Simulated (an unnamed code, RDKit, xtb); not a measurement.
# C4H9BOSi: which of the isomers drawn lies lowest?

A sample of isomers of C4H9BOSi is drawn. Aim: find which of them has the lowest free energy at 298.15 K, then its properties. The sample is small against all isomers, and the most stable one of this formula need not be in it.

The funnel: GFN2-xTB relaxations, single points with a density functional, relaxations at B3LYP/def2-SVP, harmonic vibrations (at GFN2-xTB), and a last energy at a higher level. All values are calculated.

## Step 1: Drawing up candidates

Isomers were taken from a list of plausible structures; this is a sample, not all of them. That gives 6 candidates.

```tsv
label	SMILES	spin
c162	COC1=C[SiH2]CB1	singlet
c460	O[SiH2]CBC1C=C1	singlet
c572	C=COB[SiH2]C=C	singlet
c601	C=CB(C=C)O[SiH3]	singlet
c799	B[C@@H]1C=CC[SiH2]O1	singlet
c979	BO[SiH](C=C)C=C	singlet
```

Candidates are built by distance geometry, with a force field where one applies, in up to four conformers (letters a to d).

## Step 2: First filter: tight binding

All 19 starts are relaxed the same way. One of them, c162b (taken from a list of plausible isomers, embedded by distance geometry and UFF), in full:

File start.xyz:

```xyz
16
c162b
C      0.529273     1.533215     1.744823
C     -0.949781    -0.083554     0.567289
C     -1.957758     0.007083     1.355608
C     -2.530610    -1.855073    -0.608496
B     -1.135404    -1.089841    -0.647261
O      0.273030     0.606136     0.674755
Si    -3.353761    -1.090282     0.873735
H      1.551392     1.957328     1.580867
H      0.480223     1.031922     2.687066
H     -0.206974     2.330852     1.684618
H     -2.037679     0.660986     2.224609
H     -4.541362    -0.303097     0.562726
H     -3.587506    -2.132919     1.895271
H     -2.419429    -2.933297    -0.513689
H     -3.159484    -1.537882    -1.501345
H     -0.325843    -1.316611    -1.500858
```

The run is started by

```console
xtb start.xyz --gfn 2 --opt
```

The program printed, cut to the lines that bear on the results:

```text
* xtb version 6.7.1
[...]
          :  # basis functions                  43          :
[...]
          :  # electrons                        38          :
[...]
          :  Hamiltonian                  GFN2-xTB          :
[...]
          :  net charge                          0          :
          :  unpaired electrons                  0          :
[...]
   *** convergence criteria satisfied after 14 iterations ***
[...]
   *** GEOMETRY OPTIMIZATION CONVERGED AFTER 7 ITERATIONS ***
[...]
   *** convergence criteria satisfied after 3 iterations ***
[...]
         ::                     SUMMARY                     ::
         :::::::::::::::::::::::::::::::::::::::::::::::::::::
         :: total energy             -20.131340294550 Eh    ::
         :: gradient norm              0.000455994572 Eh/a0 ::
         :: HOMO-LUMO gap              2.959747140667 eV    ::
         ::.................................................::
         :: SCC energy               -20.374354170159 Eh    ::
         :: -> isotropic ES            0.046309971894 Eh    ::
         :: -> anisotropic ES          0.006362014053 Eh    ::
         :: -> anisotropic XC          0.004485082303 Eh    ::
         :: -> dispersion             -0.010986196467 Eh    ::
         :: repulsion energy           0.243013875608 Eh    ::
         :: add. restraining           0.000000000000 Eh    ::
         :: total charge              -0.000000000000 e     ::
         :::::::::::::::::::::::::::::::::::::::::::::::::::::
[...]
        19        2.0000           -0.3734068             -10.1609 (HOMO)
        20                         -0.2646381              -7.2012 (LUMO)
[...]
     #   Z          covCN         q      C6AA      α(0)
     1   6          3.644     0.043    20.180     6.457
     2   6          2.828     0.054    26.788     8.481
     3   6          2.794    -0.180    32.693     9.367
     4   6          3.623    -0.248    26.051     7.357
     5   5          2.802     0.230    17.857     7.062
     6   8          1.704    -0.273    18.527     5.811
     7  14          3.709     0.446    98.468    19.002
     8   1          0.925     0.053     2.282     2.362
     9   1          0.924     0.035     2.512     2.479
    10   1          0.924     0.035     2.512     2.479
    11   1          0.926     0.015     2.807     2.620
    12   1          0.917    -0.092     5.309     3.604
    13   1          0.917    -0.093     5.310     3.604
    14   1          0.924     0.031     2.573     2.508
[...]
molecular dipole:
                 x           y           z       tot (Debye)
 q only:       -0.419       0.059       0.365
   full:       -0.196       0.217       0.416       1.292
molecular quadrupole (traceless):
[...]
          | TOTAL ENERGY              -20.131340294550 Eh   |
          | GRADIENT NORM               0.000455994572 Eh/α |
          | HOMO-LUMO GAP               2.959747140667 eV   |
           -------------------------------------------------
[...]
```

## Step 3: Distinct minima at GFN2-xTB

19 of the 19 relaxations converged; 2 ended on a minimum already found. 17 distinct structures remain:

```tsv
label	start	SMILES after	spin	energy (kcal/mol)
c601a	drawn	C=CB(C=C)O[SiH3]	singlet	0.0
c601b	drawn	C=CB(C=C)O[SiH3]	singlet	0.3
c601c	drawn	C=CB(C=C)O[SiH3]	singlet	0.6
c799a	drawn	B[C@@H]1C=CC[SiH2]O1	singlet	7.2
c979a	drawn	BO[SiH](C=C)C=C	singlet	10.6
c979c	drawn	BO[SiH](C=C)C=C	singlet	10.7
c979b	drawn	BO[SiH](C=C)C=C	singlet	10.7
c979d	drawn	BO[SiH](C=C)C=C	singlet	10.8
c162b	drawn	COC1=C[SiH2]CB1	singlet	45.9
c572d	drawn	C=COB[SiH2]C=C	singlet	46.5
c162a	drawn	COC1=C[SiH2]CB1	singlet	47.2
c572b	drawn	C=COB[SiH2]C=C	singlet	47.4
c572a	drawn	C=COB[SiH2]C=C	singlet	47.8
c460a	drawn	O[SiH2]CBC1C=C1	singlet	55.4
c460c	drawn	O[SiH2]CBC1C=C1	singlet	55.9
c460b	drawn	O[SiH2]CBC1C=C1	singlet	56.0
c460d	drawn	O[SiH2]CBC1C=C1	singlet	56.6
```

## Step 4: Second filter: single points

A choice of the minima (the low ones first, few conformers of a pattern, up to a cap) and the lowest that fell apart get a single point at r2SCAN-D4/def2-SVP on the tight-binding geometry, and one at HF/STO-3G for comparison. The lowest singlets are also tried as triplets at the same geometry (label ending in t). Within 30 kcal/mol but not screened, among others: c601c, c979b, c979d. The first, c601a:

File input.yaml:

```yaml
crystal:
  periodic: [false, false, false]
  atoms:
    - {symbol: C, position_ang: [-2.834702, 0.960265, 0.322151]}
    - {symbol: C, position_ang: [-1.584678, 1.125406, 0.743702]}
    - {symbol: C, position_ang: [1.114076, 0.838119, 0.532963]}
    - {symbol: C, position_ang: [2.225374, 0.465275, -0.092386]}
    - {symbol: B, position_ang: [-0.334429, 0.508442, 0.016571]}
    - {symbol: O, position_ang: [-0.513158, -0.278149, -1.034569]}
    - {symbol: Si, position_ang: [-0.508274, -1.260285, -2.296644]}
    - {symbol: H, position_ang: [-3.690176, 1.388894, 0.822788]}
    - {symbol: H, position_ang: [-3.046716, 0.377999, -0.561682]}
    - {symbol: H, position_ang: [-1.424024, 1.722554, 1.635041]}
    - {symbol: H, position_ang: [1.215938, 1.414601, 1.446502]}
    - {symbol: H, position_ang: [2.180973, -0.101798, -1.009407]}
    - {symbol: H, position_ang: [3.215450, 0.702949, 0.267607]}
    - {symbol: H, position_ang: [-0.483766, -0.387829, -3.470549]}
    - {symbol: H, position_ang: [0.670483, -2.131730, -2.249282]}
    - {symbol: H, position_ang: [-1.734211, -2.058795, -2.220555]}
basis:
  gaussian:
    orbitals: def2-SVP
hamiltonian:
  xc: r2scan
  dispersion: d4
scf:
  lower_state_search: "off"
```

The run is started by

```console
dft run input.yaml --threads 4 --pin off --max-ram 7830MiB --events-out events.jsonl --progress --plain --runs-dir runs
```

The program printed, cut to the lines that bear on the results:

```text
Warning: RAYON_NUM_THREADS=4 ignored (pool sized by the plan → 4); use --threads N
Functional definition: r2SCAN
  name "r2SCAN"
[...]
1647 factors; their error is unknown
[...]
mean field -14883.88530858 eV, -546.9726964303 hartree, gradient 3.7e-6 eV, S^2 0.000000; 0 other end points of the search recorded, 0 dependent functions left out
reference -14883.88532130 eV, -546.9726968979 hartree; 30, 30 occupied and 117, 117 virtual orbitals, 1647 factors
Total energy: -14883.98803740 eV, -546.9764716451 hartree
Checks for a lower state left out: stability, starts, cluster_reference, orbital_swaps, neighbouring_geometries, increment
```

Wall time 2 s (4 threads of Arm Neoverse V1, shared host); peak memory 0.19 GiB.

Relative energies in kcal/mol, each column from its lowest structure that stays in one piece:

```tsv
label	SMILES	spin	GFN2-xTB	HF/STO-3G	r2SCAN-D4/def2-SVP
c601b	C=CB(C=C)O[SiH3]	singlet	0.3	0.0	0.0
c601a	C=CB(C=C)O[SiH3]	singlet	0.0	0.6	0.3
c979c	BO[SiH](C=C)C=C	singlet	10.7	2.1	11.1
c979a	BO[SiH](C=C)C=C	singlet	10.6	1.1	11.6
c799a	B[C@@H]1C=CC[SiH2]O1	singlet	7.2	13.2	31.5
c601bt	C=CB(C=C)O[SiH3]	triplet	–	–	84.2
c979ct	BO[SiH](C=C)C=C	triplet	–	–	105.4
```

Measured from c601b, GFN2-xTB misplaces c799a by 25 kcal/mol against r2SCAN-D4/def2-SVP, so minima dropped on its energies alone could hide the lowest isomer.

## Step 5: Third filter: density-functional geometries

3 candidates are relaxed at B3LYP/def2-SVP (chosen among the lowest in one piece, one conformer a pattern). The first, c601b:

File input.yaml:

```yaml
crystal:
  periodic: [false, false, false]
  atoms:
    - {symbol: C, position_ang: [1.302341, 1.511330, 0.477664]}
    - {symbol: C, position_ang: [0.129834, 1.380822, -0.133307]}
    - {symbol: C, position_ang: [-2.274824, 0.105726, -0.507689]}
    - {symbol: C, position_ang: [-2.890228, 1.087473, -1.158933]}
    - {symbol: B, position_ang: [-0.783333, 0.106692, -0.012998]}
    - {symbol: O, position_ang: [-0.318359, -1.015074, 0.529202]}
    - {symbol: Si, position_ang: [0.698356, -2.060096, 1.199128]}
    - {symbol: H, position_ang: [1.698423, 0.722076, 1.098940]}
    - {symbol: H, position_ang: [1.914349, 2.397538, 0.397517]}
    - {symbol: H, position_ang: [-0.217798, 2.213793, -0.733365]}
    - {symbol: H, position_ang: [-2.851871, -0.790286, -0.299800]}
    - {symbol: H, position_ang: [-2.388103, 2.009354, -1.407593]}
    - {symbol: H, position_ang: [-3.919916, 1.019673, -1.477343]}
    - {symbol: H, position_ang: [1.996601, -2.006324, 0.520003]}
    - {symbol: H, position_ang: [0.824634, -1.686919, 2.609614]}
    - {symbol: H, position_ang: [0.070416, -3.371250, 1.028398]}
basis:
  gaussian:
    orbitals: def2-SVP
hamiltonian:
  xc: {name: B3LYP}
scf:
  lower_state_search: "off"
relax:
  f_tol: 0.006
```

The run is started by

```console
dft run input.yaml --threads 4 --pin off --max-ram 7830MiB --events-out events.jsonl --progress --plain --runs-dir runs
```

The program printed, cut to the lines that bear on the results:

```text
Warning: RAYON_NUM_THREADS=4 ignored (pool sized by the plan → 4); use --threads N
[...]
Functional definition: B3LYP
  name "B3LYP"
[...]
1635 factors; integrals over basis functions are off by at most 5.8e-4 eV
[...]
mean field -14889.81238117 eV, -547.1905123305 hartree, gradient 6.1e-6 eV, S^2 0.000000; 0 other end points of the search recorded, 0 dependent functions left out
[...]
reference -14889.81268578 eV, -547.1905235250 hartree; 30, 30 occupied and 117, 117 virtual orbitals, 1635 factors
relax step   1: F+E_penalty+E_count = -14889.81238117 eV  Δ(F+E_penalty+E_count) = +0.000e0 eV  max|allowed force component| = 1.242e0 eV/Å  Δτ_max = 0.0000 Å  (16 SCF iters, accepted)
[...]
relax step   6: F+E_penalty+E_count = -14889.97831027 eV  Δ(F+E_penalty+E_count) = -3.334e-3 eV  max|allowed force component| = 1.092e-1 eV/Å  Δτ_max = 0.0761 Å  (20 SCF iters, accepted)
[...]
Atom 7 at     1.680745     0.660506     1.160365 Å, force     0.000191     0.000130    -0.000272 eV/Å
Atom 8 at     1.899357     2.349971     0.438421 Å, force     0.000549     0.000519    -0.000245 eV/Å
Atom 9 at    -0.217115     2.186692    -0.724516 Å, force     0.000396    -0.000364    -0.000009 eV/Å
Atom 10 at    -2.911279    -0.809915    -0.484344 Å, force     0.000867     0.001130    -0.000505 eV/Å
Atom 11 at    -2.383817     2.114870    -1.322175 Å, force    -0.000627    -0.001188     0.000148 eV/Å
Atom 12 at    -3.935501     1.127081    -1.554474 Å, force    -0.000116     0.000246    -0.000085 eV/Å
Atom 13 at     1.972522    -2.010935     0.375592 Å, force     0.000323    -0.000031     0.000093 eV/Å
Atom 14 at     1.066114    -1.558191     2.588533 Å, force    -0.000236     0.000059     0.000323 eV/Å
Atom 15 at     0.227144    -3.433488     1.292432 Å, force    -0.000084    -0.000488    -0.000231 eV/Å
Dipole moment:     0.095805     0.080722    -0.000119 e Å
Checks for a lower state left out: stability, starts, cluster_reference, orbital_swaps, neighbouring_geometries, increment
```

Wall time 47 s (4 threads of Arm Neoverse V1, shared host); peak memory 0.38 GiB.

Energy change by step (eV): 0.0000, -0.1421, -0.1580, -0.1418, -0.1626, -0.1659, -0.1674, -0.1691, -0.1701, -0.1707, -0.1710, -0.1712, -0.1713, -0.1714, -0.1714, -0.1714, -0.1714, -0.1714, -0.1714, -0.1714.

After the run. Bond lengths: C1–C2 1.343 Å, C3–C4 1.344 Å, C2–B5 1.572 Å, C3–B5 1.567 Å, B5–O6 1.367 Å, O6–Si7 1.663 Å, C1–H8 1.096 Å, C1–H9 1.096 Å, C2–H10 1.098 Å, C3–H11 1.099 Å, C4–H12 1.096 Å, C4–H13 1.096 Å, Si7–H14 1.491 Å, Si7–H15 1.491 Å, Si7–H16 1.488 Å. Some angles: C1–C2–B5 125.2°, C4–C3–B5 125.5°, C2–B5–C3 122.2°, C2–B5–O6 121.8°, C3–B5–O6 116.1°, B5–O6–Si7 150.3°, C1–C2–H10 116.3°, B5–C2–H10 118.4°, C2–C1–H8 122.3°, C2–C1–H9 122.6°.

## Step 6: Ranking at B3LYP/def2-SVP

```tsv
label	spin	r2SCAN-D4/def2-SVP (kcal/mol)	B3LYP/def2-SVP, relaxed (kcal/mol)	time
c601b	singlet	0.0	0.0	47 s
c979c	singlet	11.1	10.8	62 s
c799a	singlet	31.5	38.5	58 s
```

c601b: Bond lengths: C1–C2 1.343 Å, C3–C4 1.344 Å, C2–B5 1.572 Å, C3–B5 1.567 Å, B5–O6 1.367 Å, O6–Si7 1.663 Å, C1–H8 1.096 Å, C1–H9 1.096 Å, C2–H10 1.098 Å, C3–H11 1.099 Å, C4–H12 1.096 Å, C4–H13 1.096 Å, Si7–H14 1.491 Å, Si7–H15 1.491 Å, Si7–H16 1.488 Å. Some angles: C1–C2–B5 125.2°, C4–C3–B5 125.5°, C2–B5–C3 122.2°, C2–B5–O6 121.8°, C3–B5–O6 116.1°, B5–O6–Si7 150.3°, C1–C2–H10 116.3°, B5–C2–H10 118.4°, C2–C1–H8 122.3°, C2–C1–H9 122.6°.

c979c: Bond lengths: C1–C2 1.340 Å, C3–C4 1.340 Å, B5–O6 1.348 Å, C1–Si7 1.872 Å, C3–Si7 1.872 Å, O6–Si7 1.689 Å, B5–H8 1.211 Å, B5–H9 1.214 Å, Si7–H10 1.490 Å, C1–H11 1.100 Å, C2–H12 1.096 Å, C2–H13 1.096 Å, C3–H14 1.100 Å, C4–H15 1.096 Å, C4–H16 1.096 Å. Some angles: C2–C1–Si7 125.7°, C4–C3–Si7 125.7°, B5–O6–Si7 137.8°, C1–Si7–C3 111.3°, C1–Si7–O6 110.5°, C3–Si7–O6 110.4°, C1–C2–H12 122.1°, C1–C2–H13 122.2°, C2–C1–H11 117.6°, Si7–C1–H11 116.6°.

c799a: Bond lengths: C1–C2 1.520 Å, C2–C3 1.353 Å, C3–C4 1.508 Å, C1–B5 1.564 Å, C1–O6 1.422 Å, C4–Si7 1.897 Å, O6–Si7 1.669 Å, B5–H8 1.206 Å, B5–H9 1.205 Å, C1–H10 1.103 Å, C2–H11 1.094 Å, C3–H12 1.096 Å, C4–H13 1.102 Å, C4–H14 1.105 Å, Si7–H15 1.488 Å, Si7–H16 1.493 Å. Some angles: C1–C2–C3 124.8°, C2–C1–B5 90.9°, C2–C1–O6 115.5°, B5–C1–O6 116.6°, C2–C3–C4 125.1°, C3–C4–Si7 107.5°, C1–O6–Si7 125.3°, C4–Si7–O6 104.1°, C1–C2–H11 116.3°, C3–C2–H11 118.9°.

## Step 7: Vibrations and thermal terms

The lowest few in one piece go on as finalists. In this search the thermal terms come from GFN2-xTB at its own nearest minimum. The first, c601b:

File start.xyz:

```xyz
16
c601b
C      1.277940     1.450707     0.516331
C      0.100260     1.328240    -0.118357
C     -2.316940     0.108568    -0.588506
C     -2.905499     1.161637    -1.181401
B     -0.852957     0.080966    -0.029560
O     -0.451176    -1.092630     0.545712
Si     0.740722    -2.039552     1.215384
H      1.680745     0.660506     1.160365
H      1.899357     2.349971     0.438421
H     -0.217115     2.186692    -0.724516
H     -2.911279    -0.809915    -0.484344
H     -2.383817     2.114870    -1.322175
H     -3.935501     1.127081    -1.554474
H      1.972522    -2.010935     0.375592
H      1.066114    -1.558191     2.588533
H      0.227144    -3.433488     1.292432
```

The run is started by

```console
xtb start.xyz --gfn 2 --ohess tight
```

The program printed, cut to the lines that bear on the results:

```text
* xtb version 6.7.1
[...]
          :  # basis functions                  43          :
[...]
          :  # electrons                        38          :
[...]
          :  Hamiltonian                  GFN2-xTB          :
[...]
          :  net charge                          0          :
          :  unpaired electrons                  0          :
[...]
   *** convergence criteria satisfied after 14 iterations ***
[...]
   *** GEOMETRY OPTIMIZATION CONVERGED AFTER 19 ITERATIONS ***
[...]
   *** convergence criteria satisfied after 3 iterations ***
[...]
         ::                     SUMMARY                     ::
         :::::::::::::::::::::::::::::::::::::::::::::::::::::
         :: total energy             -20.204166073771 Eh    ::
         :: gradient norm              0.000126343683 Eh/a0 ::
         :: HOMO-LUMO gap              3.108219263124 eV    ::
         ::.................................................::
         :: SCC energy               -20.497369511129 Eh    ::
         :: -> isotropic ES            0.051544297905 Eh    ::
         :: -> anisotropic ES          0.006180355106 Eh    ::
         :: -> anisotropic XC          0.011109258388 Eh    ::
         :: -> dispersion             -0.010641699660 Eh    ::
         :: repulsion energy           0.293203437359 Eh    ::
         :: add. restraining           0.000000000000 Eh    ::
         :: total charge               0.000000000000 e     ::
         :::::::::::::::::::::::::::::::::::::::::::::::::::::
[...]
        19        2.0000           -0.3787606             -10.3066 (HOMO)
        20                         -0.2645357              -7.1984 (LUMO)
[...]
molecular dipole:
                 x           y           z       tot (Debye)
 q only:        0.157      -0.023       0.064
   full:        0.084       0.068       0.012       0.276
molecular quadrupole (traceless):
[...]
          | TOTAL ENERGY              -20.204166073771 Eh   |
          | TOTAL ENTHALPY            -20.077884515779 Eh   |
          | TOTAL FREE ENERGY         -20.125524503897 Eh   |
          | GRADIENT NORM               0.000126344551 Eh/α |
[...]
```

## Step 8: Thermal terms of the finalists

As xtb prints them, at 298.15 K, with its own treatment of low modes:

```tsv
label	SMILES	spin	lowest mode (cm⁻¹)	zero-point (kcal/mol)	G − E (kcal/mol)
c601b	C=CB(C=C)O[SiH3]	singlet	11i	72.1	49.3
c979c	BO[SiH](C=C)C=C	singlet	37	72.6	49.6
c799a	B[C@@H]1C=CC[SiH2]O1	singlet	68	74.2	54.2
```

c601b keeps an imaginary mode, a small one that points to a nearly free motion; the harmonic terms are rough for it.

## Step 9: Last filter: a higher level

Each finalist gets a single point at CCSD(T)/def2-SVP + MP2/def2-TZVPP - MP2/def2-SVP.

c601b, CCSD(T)/def2-SVP:

File input.yaml:

```yaml
crystal:
  periodic: [false, false, false]
  atoms:
    - {symbol: C, position_ang: [1.277940, 1.450707, 0.516331]}
    - {symbol: C, position_ang: [0.100260, 1.328240, -0.118357]}
    - {symbol: C, position_ang: [-2.316940, 0.108568, -0.588506]}
    - {symbol: C, position_ang: [-2.905499, 1.161637, -1.181401]}
    - {symbol: B, position_ang: [-0.852957, 0.080966, -0.029560]}
    - {symbol: O, position_ang: [-0.451176, -1.092630, 0.545712]}
    - {symbol: Si, position_ang: [0.740722, -2.039552, 1.215384]}
    - {symbol: H, position_ang: [1.680745, 0.660506, 1.160365]}
    - {symbol: H, position_ang: [1.899357, 2.349971, 0.438421]}
    - {symbol: H, position_ang: [-0.217115, 2.186692, -0.724516]}
    - {symbol: H, position_ang: [-2.911279, -0.809915, -0.484344]}
    - {symbol: H, position_ang: [-2.383817, 2.114870, -1.322175]}
    - {symbol: H, position_ang: [-3.935501, 1.127081, -1.554474]}
    - {symbol: H, position_ang: [1.972522, -2.010935, 0.375592]}
    - {symbol: H, position_ang: [1.066114, -1.558191, 2.588533]}
    - {symbol: H, position_ang: [0.227144, -3.433488, 1.292432]}
basis:
  gaussian:
    orbitals: def2-SVP
correlation:
  method: ccsd_t
  frozen_orbitals: {H: 0, O: 1, Si: 5, B: 1, C: 1}
```

The run is started by

```console
dft run input.yaml --threads 4 --pin off --max-ram 7830MiB --events-out events.jsonl --progress --plain --runs-dir runs
```

The program printed, cut to the lines that bear on the results:

```text
Warning: RAYON_NUM_THREADS=4 ignored (pool sized by the plan → 4); use --threads N
Functional definition: HF
  name "HF"
[...]
1483 factors; integrals over basis functions are off by at most 1.4e-3 eV
[...]
mean field -14829.32732791 eV, -544.9677276216 hartree, gradient 8.1e-6 eV, S^2 0.000000; 0 other end points of the search recorded, 0 dependent functions left out; unrestricted orbitals would lower it
11 core orbitals not correlated: weight in the atoms' cores, before any rotation towards them, 1.000 or more for the frozen orbitals, at most 0.000 for the correlated occupied ones
reference -14829.32732791 eV, -544.9677276216 hartree; 19, 19 occupied and 117, 117 virtual orbitals, 1483 factors
second order -24.11811846 eV of doubles, -0.00000000 eV of singles
cycle   1  -25.23028824 eV  change    -1.1e0 eV  update   1.2e-1
[...]
cycle   9  -26.16396965 eV  change   -1.3e-5 eV  update   4.5e-5
perturbative correction -0.88648923 eV, -0.0325778783 hartree
Total energy: -14856.37778679 eV, -545.9618136498 hartree
```

Wall time 29 s (4 threads of Arm Neoverse V1, shared host); peak memory 1.3 GiB.

(Continued in part 2 of 2.)
